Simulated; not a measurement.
# PbO: how the settings move a single-point run

How sensitive is a single-point run of PbO to its settings? A reference run comes first, then four runs with altered input. The cell is built on a prototype (NiAs type) and needn't be the phase found in nature.

Method: reference: DFT, PBEsol, plane waves, PAW.

3 further runs of the same task are left out: 1 for a known fault of the program, 2 that didn't finish.

## 1. The starting structure

Symmetry: P6_3/mmc, No. 194, hexagonal system. The conventional cell has a = 3.566 Å, b = 3.566 Å, c = 6.470 Å, α = 90.00°, β = 90.00°, γ = 120.00°. Pb (site symmetry -3m) has 6 O at 2.62 Å as nearest neighbours. O (site symmetry -6m2) is surrounded by 6 Pb at 2.62 Å.

Structure file:

```
Pb O
1.0
     3.56646    0.00000    0.00000
    -1.78323    3.08864    0.00000
     0.00000    0.00000    6.47011
Pb O
2 2
Direct
  0.00000 0.00000 0.00000
  0.00000 0.00000 0.50000
  0.33333 0.66667 0.25000
  0.66667 0.33333 0.75000
```

## 2. Baseline

input.yaml reads:

```yaml
crystal:
  lattice:
    - [3.5664584724, 0.0, 0.0]
    - [-1.7832292362, 3.0886436387, 0.0]
    - [0.0, 0.0, 6.4701096501]
  atoms:
    - { symbol: Pb, position: [0.0, 0.0, 0.0] }
    - { symbol: Pb, position: [0.0, 0.0, 0.5] }
    - { symbol: O, position: [0.3333333333, 0.6666666667, 0.25] }
    - { symbol: O, position: [0.6666666667, 0.3333333333, 0.75] }
kpoints:
  mp_grid: { grid: [6, 6, 4] }
hamiltonian:
  xc: pbesol
scf:
  occupations: { method: fermi_dirac, width: 0.02 }
  n_extra_bands: 5
output:
  forces: true
  stress: true
  eigenvalues: true
```

Started as:

```
> dft run input.yaml --threads 4 --pin off --max-ram 3686MiB --backend cpu --events-out ev --progress --plain --runs-dir out
```

From the output:

```text
[...]
Basis set: ecut = 420 eV, 1347 PW (Γ), exchange–correlation on 48×48×90 points (8 copies of the dense FFT grid, shifted against one another)
[...]
k-points: 21 of 144
[...]
SCF iter   1: F=—  HF=-24629.890858 eV  |F-HF|=—  |Δ(HF+E_count)|=         —  Δρ=1.68e-2  dr2=1.99e-1  ethr=1.77e-3  ⟨swp⟩=7.5  Hψ=2583  notcnv=0
preconditioner: auto → Resta (q_TF=auto, 2.478 Å⁻¹)  ε∞=4.3  [insulator: Δε(μ)=0.260 eV  Ē_g=15.389 eV  σ=0.020 eV  W_gap=0.84  n_scr=22 (ndim 8)  ℏωp=27.8 eV  f_vac=0.007  D(μ)=0.58/eV (n_scr^D=2)  ε∞_Penn≈4.3]
SCF iter   2: F=—  HF=-24629.857709 eV  |F-HF|=—  |Δ(HF+E_count)|=   3.31e-2  Δρ=6.22e-3  dr2=3.33e-2  ethr=4.98e-4  ⟨swp⟩=2.0  Hψ=769  notcnv=0  defer=16
[...]
SCF iter   5: F=—  HF=-24629.851596 eV  |F-HF|=—  |Δ(HF+E_count)|=   1.21e-5  Δρ=3.03e-5  dr2=4.66e-7  ethr=2.20e-8  ⟨swp⟩=2.0  Hψ=922  notcnv=0  defer=20
SCF iter   6: F=-24629.851597 eV  HF=-24629.851597 eV  |F-HF|=1.51e-8  |Δ(HF+E_count)|=   1.83e-7  Δρ=6.92e-6  dr2=2.73e-8  ethr=2.50e-10  ⟨swp⟩=9.9  Hψ=2606  notcnv=0
[...]
SCF converged after 6 iterations
Free energy (F): -24629.851597 eV
[...]
E sigma→0 (E₀):  -24629.851156 eV
[...]
Fermi energy:    10.138400 eV
[...]
  P = ⅓ Tr σ = -1.9885 GPa (-19.885 kbar)
[...]
```

Run time: 5.6 s. Hardware: 4 threads of an x86-64 CPU, shared host; peak memory 0.38 GiB.

## 3. Changing settings: mp_grid.shift [0.5, 0.5, 0.5]

Edit input.yaml of step 2 so:

```diff
@@ -11,3 +11,3 @@
 kpoints:
-  mp_grid: { grid: [6, 6, 4] }
+  mp_grid: { grid: [6, 6, 4], shift: [0.5, 0.5, 0.5] }
 hamiltonian:
```

Started as:

```
> dft run input.yaml --threads 4 --pin off --max-ram 3686MiB --backend cpu --events-out ev --progress --plain --runs-dir out
```

Standard output, shortened:

```text
Warning: crystal.symmetry: narrowed to the stabiliser of the k-point mesh — unitary ops 24 → 8; excluded 16 operations that carry a point of the 6×6×4 mesh (shift [0.5, 0.5, 0.5]) off the mesh (the run samples exactly the mesh kpoints.mp_grid names, as under crystal.symmetry.detect: [...]
Warning: RAYON_NUM_THREADS=4 ignored (pool sized by the plan → 4); use --threads N
scf.n_extra_bands = 5 over 20 filled bands (N_el = 40.0): the run solves 25 bands
[...]
Pseudopotentials: kind: paw
Pseudopotential: Pb, paw, valence charge 14, recommended cutoff 420 eV (normal), Pb.paw
Pseudopotential: O, paw, valence charge 6, recommended cutoff 420 eV (normal), O.paw
Functional definition: PBEsol
[...]
Crystal: 4 atoms, lattice volume = 71.272 Å³
Basis set: ecut = 420 eV, 1347 PW (Γ), exchange–correlation on 48×48×90 points (8 copies of the dense FFT grid, shifted against one another)
Bands: 25, of which v1, the nominal top of the filled ones, is band 20 counted from 1 (19 counted from 0)
Symmetry: 8 space group operations
k-points: 24 of 144
[...]
SCF iter   1: F=—  HF=-24629.879974 eV  |F-HF|=—  |Δ(HF+E_count)|=         —  Δρ=1.56e-2  dr2=1.65e-1  ethr=1.77e-3  ⟨swp⟩=7.7  Hψ=2996  notcnv=0
[...]
SCF iter   6: F=-24629.847695 eV  HF=-24629.847695 eV  |F-HF|=8.63e-9  |Δ(HF+E_count)|=   8.81e-8  Δρ=4.12e-6  dr2=1.10e-8  ethr=2.50e-10  ⟨swp⟩=9.5  Hψ=2987  notcnv=0
[...]
SCF converged after 6 iterations
Free energy (F): -24629.847695 eV
[...]
E sigma→0 (E₀):  -24629.847695 eV
Fermi energy:    10.448802 eV
[...]
--- Forces (eV/Å), atoms counted from 1 ---
  atom   1  Pb    -0.00000000     0.00000000     0.00000000
  atom   2  Pb    -0.00000000     0.00000000     0.00000000
  atom   3  O      0.00031003    -0.00017899     0.00000000
  atom   4  O     -0.00031003     0.00017899    -0.00000000
[...]
--- Stress (GPa, compression-positive) ---
       -1.600804       0.000199       0.000000
        0.000199      -1.600574      -0.000000
        0.000000      -0.000000      -2.298056
  P = ⅓ Tr σ = -1.8331 GPa (-18.331 kbar)
--- Band table (eV; the first three rows and the last of 24) ---
  k-point 0: bands = ["-7.3383", "-7.1064", "-6.5288", "-6.3123", "-6.2990", "-6.2814", "-6.2580", "-6.2405", "-6.1331", "-6.0808", "-6.0710", "-5.9409", "1.3748", "2.1286", "7.3129", "7.4049", "7.9384", "8.0782", "8.4215", "10.0565", "11.3971", "14.8072", "16.2784", "16.4755", "16.7408"]
[...]
```

Wall time 6 s (4 threads of an x86-64 CPU, shared host); peak memory 0.39 GiB.

Changing the k-point mesh moves the energy by +1.0 meV/atom, and a gap of 0.66 eV opens on the mesh. Sampling errors of the energy have no fixed sign. A gap read on a mesh depends on which points the mesh holds, and a coarse mesh shifts the density too.

## 4. Changing settings: occupations.method gaussian, occupations.width 0.001

Edit input.yaml of step 2 so:

```diff
@@ -15,3 +15,3 @@
 scf:
-  occupations: { method: fermi_dirac, width: 0.02 }
+  occupations: { method: gaussian, width: 0.001 }
   n_extra_bands: 5
```

Started as:

```
> dft run input.yaml --threads 4 --pin off --max-ram 3686MiB --backend cpu --events-out ev --progress --plain --runs-dir out
```

Standard output, shortened:

```text
Warning: RAYON_NUM_THREADS=4 ignored (pool sized by the plan → 4); use --threads N
scf.n_extra_bands = 5 over 20 filled bands (N_el = 40.0): the run solves 25 bands
[...]
Pseudopotentials: kind: paw
Pseudopotential: Pb, paw, valence charge 14, recommended cutoff 420 eV (normal), Pb.paw
Pseudopotential: O, paw, valence charge 6, recommended cutoff 420 eV (normal), O.paw
Functional definition: PBEsol
[...]
Crystal: 4 atoms, lattice volume = 71.272 Å³
Basis set: ecut = 420 eV, 1347 PW (Γ), exchange–correlation on 48×48×90 points (8 copies of the dense FFT grid, shifted against one another)
Bands: 25, of which v1, the nominal top of the filled ones, is band 20 counted from 1 (19 counted from 0)
Symmetry: 24 space group operations
Space group: P63/mmc (ITA 194), of the structure as read, at distance tolerance 4.1e-5 Å
k-points: 21 of 144
[...]
SCF iter   1: F=—  HF=-24629.890116 eV  |F-HF|=—  |Δ(HF+E_count)|=         —  Δρ=1.68e-2  dr2=1.99e-1  ethr=1.77e-3  ⟨swp⟩=7.5  Hψ=2594  notcnv=0
[...]
SCF iter   9: F=-24629.850771 eV  HF=-24629.850771 eV  |F-HF|=2.51e-8  |Δ(HF+E_count)|=   2.60e-8  Δρ=7.64e-6  dr2=3.19e-8  ethr=2.50e-10  ⟨swp⟩=9.4  Hψ=2026  notcnv=0
[...]
SCF converged after 9 iterations
Free energy (F): -24629.850771 eV
[...]
E sigma→0 (E₀):  -24629.850765 eV
Entropy (-TS):   -0.000011 eV (-0.003 meV/atom)
Fermi energy:    10.102234 eV
[...]
--- Forces (eV/Å), atoms counted from 1 ---
  atom   1  Pb     0.00000000     0.00000000     0.00000000
  atom   2  Pb     0.00000000     0.00000000     0.00000000
  atom   3  O      0.00000000     0.00000000     0.00000000
  atom   4  O      0.00000000    -0.00000000    -0.00000000
[...]
--- Stress (GPa, compression-positive) ---
       -1.820246       0.000000       0.000000
        0.000000      -1.820246       0.000000
        0.000000       0.000000      -2.176331
  P = ⅓ Tr σ = -1.9389 GPa (-19.389 kbar)
--- Band table (eV; the first three rows and the last of 21) ---
[... band rows left out ...]
[...]
```

Wall time 10 s (4 threads of an x86-64 CPU, shared host); peak memory 0.39 GiB.

Changing the smearing hardly moves the energy: +0.1 meV/atom. Cost: 9 SCF cycles against 6, 10 s against 5.6 s.

## 5. Variant: xc lda

Edit input.yaml of step 2 so:

```diff
@@ -13,3 +13,3 @@
 hamiltonian:
-  xc: pbesol
+  xc: lda
 scf:
```

Started as:

```
> dft run input.yaml --threads 4 --pin off --max-ram 3686MiB --backend cpu --events-out ev --progress --plain --runs-dir out
```

Standard output, shortened:

```text
Warning: RAYON_NUM_THREADS=4 ignored (pool sized by the plan → 4); use --threads N
scf.n_extra_bands = 5 over 20 filled bands (N_el = 40.0): the run solves 25 bands
[...]
Pseudopotentials: kind: paw
Pseudopotential: Pb, paw, valence charge 14, recommended cutoff 420 eV (normal), Pb.paw
Pseudopotential: O, paw, valence charge 6, recommended cutoff 420 eV (normal), O.paw
Functional definition: SPW92
[...]
Crystal: 4 atoms, lattice volume = 71.272 Å³
Basis set: ecut = 420 eV, 1347 PW (Γ)
Bands: 25, of which v1, the nominal top of the filled ones, is band 20 counted from 1 (19 counted from 0)
Symmetry: 24 space group operations
Space group: P63/mmc (ITA 194), of the structure as read, at distance tolerance 4.1e-5 Å
k-points: 21 of 144
[...]
SCF iter   1: F=—  HF=-24313.489264 eV  |F-HF|=—  |Δ(HF+E_count)|=         —  Δρ=1.79e-2  dr2=2.40e-1  ethr=1.77e-3  ⟨swp⟩=7.5  Hψ=2538  notcnv=0
[...]
SCF iter   6: F=-24313.440607 eV  HF=-24313.440607 eV  |F-HF|=3.31e-9  |Δ(HF+E_count)|=   1.06e-7  Δρ=6.08e-6  dr2=1.42e-8  ethr=2.50e-10  ⟨swp⟩=10.1  Hψ=2674  notcnv=0
[...]
SCF converged after 6 iterations
Free energy (F): -24313.440607 eV
[...]
E sigma→0 (E₀):  -24313.440228 eV
Entropy (-TS):   -0.000759 eV (-0.190 meV/atom)
Fermi energy:    9.890092 eV
[...]
--- Forces (eV/Å), atoms counted from 1 ---
  atom   1  Pb     0.00000000    -0.00000000    -0.00000000
  atom   2  Pb     0.00000000    -0.00000000     0.00000000
  atom   3  O      0.00000000     0.00000000     0.00000000
  atom   4  O     -0.00000000    -0.00000000    -0.00000000
[...]
--- Stress (GPa, compression-positive) ---
       -4.685134      -0.000000       0.000000
        0.000000      -4.685134       0.000000
        0.000000       0.000000      -5.725875
  P = ⅓ Tr σ = -5.0320 GPa (-50.320 kbar)
--- Band table (eV; the first three rows and the last of 21) ---
[... band rows left out ...]
[...]
```

Run time: 7.1 s. Hardware: 4 threads of an x86-64 CPU, shared host; peak memory 0.37 GiB.

Total energies don't compare across a change of functional; the pressure goes from -2.0 to -5.0 GPa. At this fixed cell a lower pressure means that this functional prefers a smaller volume than the reference.

## 6. Changed: xc r2scan

Edit input.yaml of step 2 so:

```diff
@@ -13,3 +13,3 @@
 hamiltonian:
-  xc: pbesol
+  xc: r2scan
 scf:
```

Started as:

```
> dft run input.yaml --threads 4 --pin off --max-ram 3686MiB --backend cpu --events-out ev --progress --plain --runs-dir out
```

Standard output, shortened:

```text
Warning: RAYON_NUM_THREADS=4 ignored (pool sized by the plan → 4); use --threads N
scf.n_extra_bands = 5 over 20 filled bands (N_el = 40.0): the run solves 25 bands
[...]
Pseudopotentials: kind: paw
Pseudopotential: Pb, paw, valence charge 14, recommended cutoff 500 eV (meta_gga), Pb.paw
Pseudopotential: O, paw, valence charge 6, recommended cutoff 500 eV (meta_gga), O.paw
Functional definition: r2SCAN
[...]
Crystal: 4 atoms, lattice volume = 71.272 Å³
Basis set: ecut = 500 eV, 1847 PW (Γ), exchange–correlation on 108×108×192 points (64 copies of the dense FFT grid, shifted against one another)
Bands: 25, of which v1, the nominal top of the filled ones, is band 20 counted from 1 (19 counted from 0)
Symmetry: 24 space group operations
Space group: P63/mmc (ITA 194), of the structure as read, at distance tolerance 4.1e-5 Å
k-points: 21 of 144
[...]
SCF iter   1: F=—  HF=-24977.253820 eV  |F-HF|=—  |Δ(HF+E_count)|=         —  Δρ=1.08e-2  dr2=1.01e-1  dr2_τ=6.93e-2  ethr=1.77e-3  ⟨swp⟩=7.5  Hψ=2668  notcnv=0
[...]
SCF iter   8: F=-24977.284360 eV  HF=-24977.284360 eV  |F-HF|=2.19e-8  |Δ(HF+E_count)|=   8.92e-8  Δρ=5.82e-6  dr2=2.79e-8  dr2_τ=6.37e-10  ethr=2.50e-10  ⟨swp⟩=8.5  Hψ=2339  notcnv=0
[...]
SCF converged after 8 iterations
Free energy (F): -24977.284360 eV
[...]
E sigma→0 (E₀):  -24977.284088 eV
Entropy (-TS):   -0.000544 eV (-0.136 meV/atom)
Fermi energy:    10.400679 eV
[...]
--- Forces (eV/Å), atoms counted from 1 ---
  atom   1  Pb     0.00000000    -0.00000000    -0.00000000
  atom   2  Pb     0.00000000    -0.00000000     0.00000000
  atom   3  O     -0.00000000     0.00000000     0.00000000
  atom   4  O      0.00000000    -0.00000000    -0.00000000
[...]
--- Stress (GPa, compression-positive) ---
        0.097969       0.000000       0.000000
       -0.000000       0.097969       0.000000
        0.000000       0.000000      -0.172915
  P = ⅓ Tr σ = 0.0077 GPa (0.077 kbar)
--- Band table (eV; the first three rows and the last of 21) ---
[... band rows left out ...]
[...]
```

It took 14 s on 4 threads of an x86-64 CPU, shared host; peak memory 0.55 GiB.

A change of functional puts the total energy on another scale; the pressure goes from -2.0 to 0.0 GPa and the mesh shows a spacing of 0.07 eV at the Fermi level, which on a coarse mesh need not be a gap. At this fixed cell a higher pressure means that this functional prefers a larger volume than the reference. Cost: 8 SCF cycles against 6, 14 s against 5.6 s.

## 7. Comparison

| run | ending | energy change | pressure (GPa) | gap (eV) | force (eV/Å) | cycles | time |
| --- | --- | --- | --- | --- | --- | --- | --- |
| reference | converged | 0 | -2.0 | 0.00 | 0.00 | 6 | 5.6 s |
| 1: mp_grid.shift [0.5, 0.5, 0.5] | converged | +1.0 meV/atom | -1.8 | 0.66 | 0.00 | 6 | 6 s |
| 2: occupations.method gaussian, occupations.width 0.001 | converged | +0.1 meV/atom (σ→0) | -1.9 | 0.00 | 0.00 | 9 | 10 s |
| 3: xc lda | converged | not comparable | -5.0 | 0.00 | 0.00 | 6 | 7.1 s |
| 4: xc r2scan | converged | not comparable | 0.0 | 0.07 | 0.00 | 8 | 14 s |

Residual by cycle in the longest SCF loop of each run; runs are numbered as in the table. The quantity is the density residual dr2, in eV.

| cycle | reference | run 1 | run 2 | run 3 | run 4 |
| --- | --- | --- | --- | --- | --- |
| 1 | 0.199 | 0.165 | 0.199 | 0.24 | 0.101 |
| 2 | 0.0333 | 0.0269 | 0.0286 | 0.0424 | 0.0095 |
| 3 | 5.0e-4 | 5.2e-4 | 2.3e-4 | 6.4e-4 | 0.00358 |
| 4 | 8.8e-6 | 4.9e-6 | 5.3e-4 | 2.7e-5 | 2.7e-4 |
| 5 | 4.7e-7 | 2.1e-7 | 2.9e-5 | 8.1e-7 | 3.4e-5 |
| 6 | 2.7e-8 | 1.1e-8 | 9.7e-6 | 1.4e-8 | 1.9e-6 |
| 7 | - | - | 1.1e-6 | - | 6.9e-7 |
| 8 | - | - | 2.0e-7 | - | 2.8e-8 |
| 9 | - | - | 3.2e-8 | - | - |

What this shows: The pressure spans -5.0 to 0.0 GPa over the reference and the converged variants. The gap spans 0.00 to 0.66 eV over the reference and the converged variants (gaps read on unlike meshes, which can miss the band edges). Semilocal functionals close small gaps, so the missing gap need not be the real solid's. Of the variants the dearest is «xc r2scan» (14 s), the cheapest «mp_grid.shift [0.5, 0.5, 0.5]» (6 s), on a shared host.
